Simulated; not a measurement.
# PaTe (CsCl type): the equilibrium volume

Aim: the volume at which the pressure of PaTe (CsCl type) vanishes. This structure was made by substitution into a known type, so it needn't be the compound's stable form.

Computed with an electronic-structure code (DFT r²SCAN, scalar-relativistic, plane waves, PAW (the target; the first runs use scalar-relativistic PBE), unless a step's input says otherwise).

5 further runs of the same task are left out: 3 that didn't finish, 2 set aside as unsound or not needed.

## (1) The system as given

Symmetry: Pm-3m, No. 221, cubic system. Conventional cell: a = 3.829 Å, b = 3.829 Å, c = 3.829 Å, α = 90.00°, β = 90.00°, γ = 90.00°. Pa (site symmetry m-3m) has 8 Te at 3.32 Å as nearest neighbours. Te (site symmetry m-3m) is surrounded by 8 Pa at 3.32 Å.

Coordinates:

```
CELL_PARAMETERS angstrom
3.82912 0.00000 0.00000
0.00000 3.82912 0.00000
0.00000 0.00000 3.82912
ATOMIC_POSITIONS crystal
Pa 0.00000 0.00000 0.00000
Te 0.50000 0.50000 0.50000
```

Starting moments: Pa 2.00 μB.

## (2) At the starting volume (PBE, 6×6×6 mesh)

Contents of input.yaml:

```yaml
crystal:
  lattice:
    - [3.829121364, 0.0, 0.0]
    - [0.0, 3.829121364, 0.0]
    - [0.0, 0.0, 3.829121364]
  atoms:
    - { symbol: Pa, position: [0.0, 0.0, 0.0], spin: 2.0 }
    - { symbol: Te, position: [0.5, 0.5, 0.5] }
basis:
  ecutwfc: 420
  ecutrho_ratio: 4
kpoints:
  mp_grid: { grid: [6, 6, 6] }
hamiltonian:
  xc: pbe
scf:
  occupations: { method: gaussian, width: 0.05 }
output:
  forces: true
  stress: true
  eigenvalues: true
  populations: true
magnetization:
  spin_polarized: true
```

The program printed, shortened:

```text
Warning: RAYON_NUM_THREADS=2 ignored (pool sized by the plan → 2); use --threads N
Pa: projections on atomic orbitals take those of the free atom [Xe 4f14 5d10] 5f2 6s2 6p6 6d1 7s2, of charge +0.00 (hamiltonian.pseudopotentials.projection_atoms); the dataset's partial waves leave at most 6.5e-5 of an orbital's norm unspanned inside its sphere
band count auto-derived: 24 (N_el = 29.0; filled up to band 15; 20 by the electrons, moments and atoms)
[...]
Pseudopotentials: kind: paw
Pseudopotential: Pa, paw, valence charge 13, recommended cutoff 420 eV (normal), Pa.paw
Pseudopotential: Te, paw, valence charge 16, recommended cutoff 420 eV (normal), Te.paw
Functional definition: PBE
[...]
Crystal: 2 atoms, lattice volume = 56.143 Å³
Basis set: ecut = 420 eV, 1045 PW (Γ), exchange–correlation on 54×54×54 points (8 copies of the dense FFT grid, shifted against one another)
Bands: 24, of which v1, the nominal top of the filled ones, is band 15 counted from 1 (14 counted from 0)
Symmetry: 48 space group operations
Space group: Pm-3m (ITA 221), of the structure as read, at distance tolerance 3.8e-5 Å
Magnetic group: BNS 221.92 (UNI 1594), of the structure as read, at distance tolerance 3.8e-5 Å
k-points: 20 of 216
[...]
Starting moments: Σ|m| = 2 μB on 1 of 2 sites
[...]
SCF iter   1: F=—  HF=-20629.006913 eV  |F-HF|=—  |Δ(HF+E_count)|=         —  Δρ=2.84e-2 (↑2.84e-2 ↓1.63e-2)  dr2=3.10e-1  dr2_m=2.01e-1  M=1.006 μB ∫|m|=1.095 μB  β_m=0.30  ethr=1.06e-3  ⟨swp⟩=1.0  Hψ=5629  notcnv=0
[...]
spin=Collinear: Kerker preconditioning applied to the charge; magnetization (m = ρ↑ − ρ↓) channel mixes plain (no charge-response kernel on spin).
[...]
SCF iter  10: F=-20628.971201 eV  HF=-20628.971201 eV  |F-HF|=2.18e-10  |Δ(HF+E_count)|=   4.25e-9  Δρ=5.22e-7 (↑5.22e-7 ↓5.20e-7)  dr2=5.46e-10  dr2_m=2.37e-11  M=0.980 μB ∫|m|=1.034 μB  ethr=2.08e-11  ⟨swp⟩=4.5  Hψ=3565  notcnv=0
[...]
SCF converged after 10 iterations
Magnetization: 0.9802 μB (14.9901 up, 14.0099 down)
Absolute magnetization: 1.0343 μB (∫|ρ↑−ρ↓|, with the PAW one-centre terms)
Spin contamination: 0.0038 ħ² per cell (⟨S²⟩ above its minimum at these occupations)
Per-site moments (μB) at R_I (Å): [(0.830065906469295, 1.3678980048515597), (-0.023220988288136686, 1.3678980048515597)]
Free energy (F): -20628.971201 eV
[...]
E sigma→0 (E₀):  -20628.966846 eV
Entropy (-TS):   -0.008710 eV (-4.355 meV/atom)
Fermi energy:    15.279103 eV
[...]
--- Forces (eV/Å), atoms counted from 1 ---
  atom   1  Pa    -0.00000000     0.00000000     0.00000000
  atom   2  Te     0.00000000    -0.00000000    -0.00000000
[...]
--- Stress (GPa, compression-positive) ---
       -5.955854       0.000000       0.000000
        0.000000      -5.955854       0.000000
        0.000000       0.000000      -5.955854
  P = ⅓ Tr σ = -5.9559 GPa (-59.559 kbar)
--- Band table (eV; the first three rows and the last of 40) ---
[... band rows left out ...]
[...]
--- Löwdin populations: 2 sites ---
  site symbol       q [e]    m [muB]
     0     Pa     13.4207     1.0217
     1     Te     15.5206    -0.0473
  spilling = 0.002023 (of n_electrons = 29.000000)
```

Wall time 5.1 s (2 threads of an x86-64 CPU, shared host); peak memory 0.42 GiB.

Result: volume 28.072 Å³/atom, pressure -5.96 GPa, no gap, moments in the atoms' spheres Pa 0.83 μB.

## (3) Next volume: 26.957 Å³/atom (PBE, 6×6×6 mesh)

Edit input.yaml of step 2 so:

```diff
@@ -2,7 +2,7 @@
   lattice:
-    - [3.829121364, 0.0, 0.0]
-    - [0.0, 3.829121364, 0.0]
-    - [0.0, 0.0, 3.829121364]
+    - [3.7777561086, 0.0, 0.0]
+    - [0.0, 3.7777561086, 0.0]
+    - [0.0, 0.0, 3.7777561086]
   atoms:
-    - { symbol: Pa, position: [0.0, 0.0, 0.0], spin: 2.0 }
+    - { symbol: Pa, position: [0.0, 0.0, 0.0], spin: 0.91 }
     - { symbol: Te, position: [0.5, 0.5, 0.5] }
```

The program printed, shortened:

```text
Warning: where an SCF of this run starts from atoms to list the orders of its open shells, Pa (site 0, from 0) starts with 1.24 μB on its 5f shell, in the place of the 0.91 μB that the deck gives it: an open f shell starts with all that it can hold by Hund's first rule. To start from [...]
Warning: RAYON_NUM_THREADS=2 ignored (pool sized by the plan → 2); use --threads N
Pa: projections on atomic orbitals take those of the free atom [Xe 4f14 5d10] 5f2 6s2 6p6 6d1 7s2, of charge +0.00 (hamiltonian.pseudopotentials.projection_atoms); the dataset's partial waves leave at most 6.5e-5 of an orbital's norm unspanned inside its sphere
band count auto-derived: 24 (N_el = 29.0; filled up to band 15; 19 by the electrons, moments and atoms)
[...]
[... 4 set-up lines as earlier in the session ...]
[...]
Crystal: 2 atoms, lattice volume = 53.914 Å³
[...]
Magnetization: 0.9720 μB (14.9860 up, 14.0140 down)
Absolute magnetization: 1.0193 μB (∫|ρ↑−ρ↓|, with the PAW one-centre terms)
Spin contamination: 0.0031 ħ² per cell (⟨S²⟩ above its minimum at these occupations)
Per-site moments (μB) at R_I (Å): [(0.8084559375746606, 1.3495485132316463), (-0.018833767782631027, 1.3495485132316463)]
Free energy (F): -20629.034426 eV
[...]
E sigma→0 (E₀):  -20629.030538 eV
Entropy (-TS):   -0.007777 eV (-3.888 meV/atom)
Fermi energy:    16.032243 eV
[...]
--- Forces (eV/Å), atoms counted from 1 ---
  atom   1  Pa    -0.00000000     0.00000000     0.00000000
  atom   2  Te     0.00000000     0.00000000     0.00000000
[...]
--- Stress (GPa, compression-positive) ---
       -3.000804       0.000000       0.000000
        0.000000      -3.000804       0.000000
       -0.000000       0.000000      -3.000804
  P = ⅓ Tr σ = -3.0008 GPa (-30.008 kbar)
--- Band table (eV; the first three rows and the last of 40) ---
[... band rows left out ...]
[...]
--- Löwdin populations: 2 sites ---
  site symbol       q [e]    m [muB]
     0     Pa     13.4869     1.0091
     1     Te     15.4531    -0.0437
  spilling = 0.002067 (of n_electrons = 29.000000)
```

Wall time 4.6 s (2 threads of an x86-64 CPU, shared host); peak memory 0.43 GiB.

Read off: volume 26.957 Å³/atom, pressure -3.00 GPa, a metal on this mesh, moments in the atoms' spheres Pa 0.81 μB.

## (4) Next volume: 26.036 Å³/atom (PBE, 6×6×6 mesh)

Edit input.yaml of step 3 so:

```diff
@@ -2,7 +2,7 @@
   lattice:
-    - [3.7777561086, 0.0, 0.0]
-    - [0.0, 3.7777561086, 0.0]
-    - [0.0, 0.0, 3.7777561086]
+    - [3.7342540549, 0.0, 0.0]
+    - [0.0, 3.7342540549, 0.0]
+    - [0.0, 0.0, 3.7342540549]
   atoms:
-    - { symbol: Pa, position: [0.0, 0.0, 0.0], spin: 0.91 }
+    - { symbol: Pa, position: [0.0, 0.0, 0.0], spin: 0.89 }
     - { symbol: Te, position: [0.5, 0.5, 0.5] }
```

The program printed, shortened:

```text
Warning: where an SCF of this run starts from atoms to list the orders of its open shells, Pa (site 0, from 0) starts with 1.24 μB on its 5f shell, in the place of the 0.89 μB that the deck gives it: an open f shell starts with all that it can hold by Hund's first rule. To start from [...]
Warning: RAYON_NUM_THREADS=2 ignored (pool sized by the plan → 2); use --threads N
Pa: projections on atomic orbitals take those of the free atom [Xe 4f14 5d10] 5f2 6s2 6p6 6d1 7s2, of charge +0.00 (hamiltonian.pseudopotentials.projection_atoms); the dataset's partial waves leave at most 6.5e-5 of an orbital's norm unspanned inside its sphere
band count auto-derived: 24 (N_el = 29.0; filled up to band 15; 19 by the electrons, moments and atoms)
[...]
[... 4 set-up lines as earlier in the session ...]
[...]
Crystal: 2 atoms, lattice volume = 52.073 Å³
[...]
SCF converged after 10 iterations
Magnetization: 0.9695 μB (14.9848 up, 14.0152 down)
Absolute magnetization: 1.0114 μB (∫|ρ↑−ρ↓|, with the PAW one-centre terms)
Spin contamination: 0.0026 ħ² per cell (⟨S²⟩ above its minimum at these occupations)
Per-site moments (μB) at R_I (Å): [(0.793188833695525, 1.3340080362379856), (-0.015171845613583333, 1.3340080362379856)]
Free energy (F): -20629.051872 eV
[...]
E sigma→0 (E₀):  -20629.048138 eV
Entropy (-TS):   -0.007468 eV (-3.734 meV/atom)
Fermi energy:    16.700648 eV
[...]
--- Forces (eV/Å), atoms counted from 1 ---
  atom   1  Pa     0.00000000    -0.00000000    -0.00000000
  atom   2  Te     0.00000000     0.00000000     0.00000000
[...]
--- Stress (GPa, compression-positive) ---
        0.063256       0.000000      -0.000000
        0.000000       0.063256       0.000000
        0.000000       0.000000       0.063256
  P = ⅓ Tr σ = 0.0633 GPa (0.633 kbar)
--- Band table (eV; the first three rows and the last of 40) ---
[... band rows left out ...]
[...]
--- Löwdin populations: 2 sites ---
  site symbol       q [e]    m [muB]
     0     Pa     13.5445     1.0028
     1     Te     15.3940    -0.0407
  spilling = 0.002118 (of n_electrons = 29.000000)
```

Run time: 4.2 s. Hardware: 2 threads of an x86-64 CPU, shared host; peak memory 0.42 GiB.

This gives: volume 26.036 Å³/atom, pressure 0.06 GPa, a metal on this mesh, moments in the atoms' spheres Pa 0.79 μB.

## (5) First run at r²SCAN

Edit input.yaml of step 4 so:

```diff
@@ -6,11 +6,11 @@
   atoms:
-    - { symbol: Pa, position: [0.0, 0.0, 0.0], spin: 0.89 }
+    - { symbol: Pa, position: [0.0, 0.0, 0.0], spin: 2.0 }
     - { symbol: Te, position: [0.5, 0.5, 0.5] }
 basis:
-  ecutwfc: 420
+  ecutwfc: 500
   ecutrho_ratio: 4
 kpoints:
-  mp_grid: { grid: [6, 6, 6] }
+  mp_grid: { grid: [10, 10, 10] }
 hamiltonian:
-  xc: pbe
+  xc: r2scan
 scf:
```

The program printed, shortened:

```text
Warning: RAYON_NUM_THREADS=2 ignored (pool sized by the plan → 2); use --threads N
Pa: projections on atomic orbitals take those of the free atom [Xe 4f14 5d10] 5f2 6s2 6p6 6d1 7s2, of charge +0.00 (hamiltonian.pseudopotentials.projection_atoms); the dataset's partial waves leave at most 6.5e-5 of an orbital's norm unspanned inside its sphere
band count auto-derived: 24 (N_el = 29.0; filled up to band 15; 20 by the electrons, moments and atoms)
[...]
[... 1 set-up line as earlier in the session ...]
Pseudopotential: Pa, paw, valence charge 13, recommended cutoff 500 eV (meta_gga), Pa.paw
Pseudopotential: Te, paw, valence charge 16, recommended cutoff 500 eV (meta_gga), Te.paw
Functional definition: r2SCAN
[...]
Crystal: 2 atoms, lattice volume = 52.073 Å³
Basis set: ecut = 500 eV, 1357 PW (Γ), exchange–correlation on 120×120×120 points (64 copies of the dense FFT grid, shifted against one another)
[...]
Absolute magnetization: 1.5663 μB (∫|ρ↑−ρ↓|, with the PAW one-centre terms)
Spin contamination: 0.0236 ħ² per cell (⟨S²⟩ above its minimum at these occupations)
Per-site moments (μB) at R_I (Å): [(1.1967990453893136, 1.3340080362379856), (-0.036346626889362375, 1.3340080362379856)]
Free energy (F): -20653.951804 eV
[...]
E sigma→0 (E₀):  -20653.950586 eV
Entropy (-TS):   -0.002436 eV (-1.218 meV/atom)
Fermi energy:    16.848966 eV
[...]
--- Forces (eV/Å), atoms counted from 1 ---
  atom   1  Pa     0.00000000     0.00000000     0.00000000
  atom   2  Te    -0.00000000     0.00000000     0.00000000
[...]
--- Stress (GPa, compression-positive) ---
        2.915232      -0.000000       0.000000
       -0.000000       3.729655       0.000000
        0.000000       0.000000       3.729655
  P = ⅓ Tr σ = 3.4582 GPa (34.582 kbar)
--- Band table (eV; the first three rows and the last of 252) ---
[... band rows left out ...]
[...]
--- Löwdin populations: 2 sites ---
  site symbol       q [e]    m [muB]
     0     Pa     13.4374     1.5435
     1     Te     15.5017    -0.0754
  spilling = 0.002100 (of n_electrons = 29.000000)
```

Wall time 3.6 min (2 threads of an x86-64 CPU, shared host); peak memory 1.3 GiB.

Result: volume 26.036 Å³/atom, pressure 3.46 GPa, metallic, moments in the atoms' spheres Pa 1.20 μB.

## (6) Stepping to 26.637 Å³/atom

Edit input.yaml of step 5 so:

```diff
@@ -2,7 +2,7 @@
   lattice:
-    - [3.7342540549, 0.0, 0.0]
-    - [0.0, 3.7342540549, 0.0]
-    - [0.0, 0.0, 3.7342540549]
+    - [3.7627334708, 0.0, 0.0]
+    - [0.0, 3.7627334708, 0.0]
+    - [0.0, 0.0, 3.7627334708]
   atoms:
-    - { symbol: Pa, position: [0.0, 0.0, 0.0], spin: 2.0 }
+    - { symbol: Pa, position: [0.0, 0.0, 0.0], spin: 1.32 }
     - { symbol: Te, position: [0.5, 0.5, 0.5] }
```

The program printed, shortened:

```text
Warning: RAYON_NUM_THREADS=2 ignored (pool sized by the plan → 2); use --threads N
Pa: projections on atomic orbitals take those of the free atom [Xe 4f14 5d10] 5f2 6s2 6p6 6d1 7s2, of charge +0.00 (hamiltonian.pseudopotentials.projection_atoms); the dataset's partial waves leave at most 6.5e-5 of an orbital's norm unspanned inside its sphere
band count auto-derived: 24 (N_el = 29.0; filled up to band 15; 20 by the electrons, moments and atoms)
[...]
[... 4 set-up lines as earlier in the session ...]
[...]
Crystal: 2 atoms, lattice volume = 53.273 Å³
Basis set: ecut = 500 eV, 1357 PW (Γ), exchange–correlation on 120×120×120 points (64 copies of the dense FFT grid, shifted against one another)
[...]
Absolute magnetization: 2.4637 μB (∫|ρ↑−ρ↓|, with the PAW one-centre terms)
Spin contamination: 0.0234 ħ² per cell (⟨S²⟩ above its minimum at these occupations)
Per-site moments (μB) at R_I (Å): [(1.7000568440806028, 1.3441818940204018), (-0.03081769873790453, 1.3441818940204018)]
Free energy (F): -20653.926990 eV
[...]
E sigma→0 (E₀):  -20653.925742 eV
Entropy (-TS):   -0.002495 eV (-1.248 meV/atom)
Fermi energy:    16.629535 eV
[...]
--- Forces (eV/Å), atoms counted from 1 ---
  atom   1  Pa     0.00000000    -0.00000000     0.00000000
  atom   2  Te    -0.00000000     0.00000000     0.00000000
[...]
--- Stress (GPa, compression-positive) ---
        3.152246       0.494577       0.494577
        0.494577       3.152246       0.494577
        0.494577       0.494577       3.152246
  P = ⅓ Tr σ = 3.1522 GPa (31.522 kbar)
--- Band table (eV; the first three rows and the last of 232) ---
[... band rows left out ...]
[...]
--- Löwdin populations: 2 sites ---
  site symbol       q [e]    m [muB]
     0     Pa     13.3537     2.4344
     1     Te     15.5741    -0.1069
  spilling = 0.002488 (of n_electrons = 29.000000)
```

Run time: 2.8 min. Hardware: 2 threads of an x86-64 CPU, shared host; peak memory 1.2 GiB.

In short: volume 26.637 Å³/atom, pressure 3.15 GPa, no gap, moments in the atoms' spheres Pa 1.70 μB.

## (7) Stepping to 27.969 Å³/atom

Edit input.yaml of step 6 so:

```diff
@@ -2,7 +2,7 @@
   lattice:
-    - [3.7627334708, 0.0, 0.0]
-    - [0.0, 3.7627334708, 0.0]
-    - [0.0, 0.0, 3.7627334708]
+    - [3.8244285914, 0.0, 0.0]
+    - [0.0, 3.8244285914, 0.0]
+    - [0.0, 0.0, 3.8244285914]
   atoms:
-    - { symbol: Pa, position: [0.0, 0.0, 0.0], spin: 1.32 }
+    - { symbol: Pa, position: [0.0, 0.0, 0.0], spin: 1.87 }
     - { symbol: Te, position: [0.5, 0.5, 0.5] }
```

The program printed, shortened:

```text
Warning: RAYON_NUM_THREADS=2 ignored (pool sized by the plan → 2); use --threads N
Pa: projections on atomic orbitals take those of the free atom [Xe 4f14 5d10] 5f2 6s2 6p6 6d1 7s2, of charge +0.00 (hamiltonian.pseudopotentials.projection_atoms); the dataset's partial waves leave at most 6.5e-5 of an orbital's norm unspanned inside its sphere
band count auto-derived: 24 (N_el = 29.0; filled up to band 15; 20 by the electrons, moments and atoms)
[...]
[... 4 set-up lines as earlier in the session ...]
[...]
Crystal: 2 atoms, lattice volume = 55.937 Å³
Basis set: ecut = 500 eV, 1365 PW (Γ), exchange–correlation on 120×120×120 points (64 copies of the dense FFT grid, shifted against one another)
[...]
Absolute magnetization: 2.6039 μB (∫|ρ↑−ρ↓|, with the PAW one-centre terms)
Spin contamination: 0.0251 ħ² per cell (⟨S²⟩ above its minimum at these occupations)
Per-site moments (μB) at R_I (Å): [(1.79456060628936, 1.3662215799836739), (-0.0371182746866899, 1.3662215799836739)]
Free energy (F): -20653.938144 eV
[...]
E sigma→0 (E₀):  -20653.937481 eV
Entropy (-TS):   -0.001326 eV (-0.663 meV/atom)
Fermi energy:    15.739723 eV
[...]
--- Forces (eV/Å), atoms counted from 1 ---
  atom   1  Pa    -0.00000000     0.00000000    -0.00000000
  atom   2  Te     0.00000000    -0.00000000     0.00000000
[...]
--- Stress (GPa, compression-positive) ---
       -1.029799       0.000000       0.000000
        0.000000      -1.029799       0.000000
        0.000000       0.000000      -1.029799
  P = ⅓ Tr σ = -1.0298 GPa (-10.298 kbar)
--- Band table (eV; the first three rows and the last of 112) ---
[... band rows left out ...]
[...]
--- Löwdin populations: 2 sites ---
  site symbol       q [e]    m [muB]
     0     Pa     13.2650     2.5664
     1     Te     15.6618    -0.1171
  spilling = 0.002524 (of n_electrons = 29.000000)
```

Run time: 38 s. Hardware: 2 threads of an x86-64 CPU, shared host; peak memory 0.65 GiB.

In short: volume 27.969 Å³/atom, pressure -1.03 GPa, no gap, moments in the atoms' spheres Pa 1.79 μB.

## (8) Stepping to 27.606 Å³/atom

Edit input.yaml of step 7 so:

```diff
@@ -2,7 +2,7 @@
   lattice:
-    - [3.8244285914, 0.0, 0.0]
-    - [0.0, 3.8244285914, 0.0]
-    - [0.0, 0.0, 3.8244285914]
+    - [3.8078351552, 0.0, 0.0]
+    - [0.0, 3.8078351552, 0.0]
+    - [0.0, 0.0, 3.8078351552]
   atoms:
-    - { symbol: Pa, position: [0.0, 0.0, 0.0], spin: 1.87 }
+    - { symbol: Pa, position: [0.0, 0.0, 0.0], spin: 1.97 }
     - { symbol: Te, position: [0.5, 0.5, 0.5] }
```

The program printed, shortened:

```text
Warning: RAYON_NUM_THREADS=2 ignored (pool sized by the plan → 2); use --threads N
Pa: projections on atomic orbitals take those of the free atom [Xe 4f14 5d10] 5f2 6s2 6p6 6d1 7s2, of charge +0.00 (hamiltonian.pseudopotentials.projection_atoms); the dataset's partial waves leave at most 6.5e-5 of an orbital's norm unspanned inside its sphere
band count auto-derived: 24 (N_el = 29.0; filled up to band 15; 20 by the electrons, moments and atoms)
[...]
[... 4 set-up lines as earlier in the session ...]
[...]
Crystal: 2 atoms, lattice volume = 55.212 Å³
Basis set: ecut = 500 eV, 1365 PW (Γ), exchange–correlation on 120×120×120 points (64 copies of the dense FFT grid, shifted against one another)
[...]
Absolute magnetization: 2.5778 μB (∫|ρ↑−ρ↓|, with the PAW one-centre terms)
Spin contamination: 0.0252 ħ² per cell (⟨S²⟩ above its minimum at these occupations)
Per-site moments (μB) at R_I (Å): [(1.7729498746432952, 1.3602938158534974), (-0.035764875932540845, 1.3602938158534974)]
Free energy (F): -20653.940577 eV
[...]
E sigma→0 (E₀):  -20653.939774 eV
Entropy (-TS):   -0.001607 eV (-0.803 meV/atom)
Fermi energy:    15.967475 eV
[...]
--- Forces (eV/Å), atoms counted from 1 ---
  atom   1  Pa    -0.00000000     0.00000000    -0.00000000
  atom   2  Te     0.00000000    -0.00000000     0.00000000
[...]
--- Stress (GPa, compression-positive) ---
       -0.040696       0.000000      -0.000000
        0.000000      -0.040696       0.000000
        0.000000       0.000000      -0.040696
  P = ⅓ Tr σ = -0.0407 GPa (-0.407 kbar)
--- Band table (eV; the first three rows and the last of 112) ---
[... band rows left out ...]
[...]
--- Löwdin populations: 2 sites ---
  site symbol       q [e]    m [muB]
     0     Pa     13.2880     2.5414
     1     Te     15.6387    -0.1150
  spilling = 0.002528 (of n_electrons = 29.000000)
```

Wall time 39 s (2 threads of an x86-64 CPU, shared host); peak memory 0.64 GiB.

Read off: volume 27.606 Å³/atom, pressure -0.04 GPa, no gap, moments in the atoms' spheres Pa 1.77 μB.

## (9) The way to zero pressure

| step | level | mesh | relaxed | volume (Å³/atom) | pressure (GPa) |
| --- | --- | --- | --- | --- | --- |
| 2 | PBE | 6×6×6 | nothing | 28.072 | -5.96 |
| 3 | PBE | 6×6×6 | nothing | 26.957 | -3.00 |
| 4 | PBE | 6×6×6 | nothing | 26.036 | 0.06 |
| 5 | r²SCAN | 10×10×10 | nothing | 26.036 | 3.46 |
| 6 | r²SCAN | 10×10×10 | nothing | 26.637 | 3.15 |
| 7 | r²SCAN | 10×10×10 | nothing | 27.969 | -1.03 |
| 8 | r²SCAN | 10×10×10 | nothing | 27.606 | -0.04 |

The cell before and after:

| cell as typed | before | after | change |
| --- | --- | --- | --- |
| a (Å) | 3.829 | 3.808 | -0.6 % |
| b (Å) | 3.829 | 3.808 | -0.6 % |
| c (Å) | 3.829 | 3.808 | -0.6 % |
| volume (Å³/atom) | 28.072 | 27.606 | -1.7 % |
| shortest distance (Å) | 3.316 | 3.298 | -0.6 % |
| space group | Pm-3m | Pm-3m | same |

## (10) Summary of results

| quantity | value |
| --- | --- |
| volume | 27.606 Å³/atom |
| pressure | -0.04 GPa |
| conventional cell | a = 3.808 Å, b = 3.808 Å, c = 3.808 Å, α = 90.00°, β = 90.00°, γ = 90.00° |
| gap on the mesh | none (metal) |
| spin moments in spheres | Pa 1.77 μB |

From the first run shown, the volume went from 28.07 to 27.61 Å³/atom (-1.7 %) in 7 runs, where the pressure is zero within 0.04 GPa. r²SCAN puts the volume about 6 % above the PBE estimate, which also had a coarser mesh. The largest moment went from 0.83 to 1.77 μB on the way, so the electronic state changed with volume or level. Another start or magnetic order reached a lower energy, so these numbers don't belong to the lowest state found. No U or exact exchange acts on the open f shell of Pa, so the metal holds for this level alone. Spin–orbit coupling is left out, though the cell holds Pa; in elements this heavy it can shift levels and gaps by tenths of an eV.
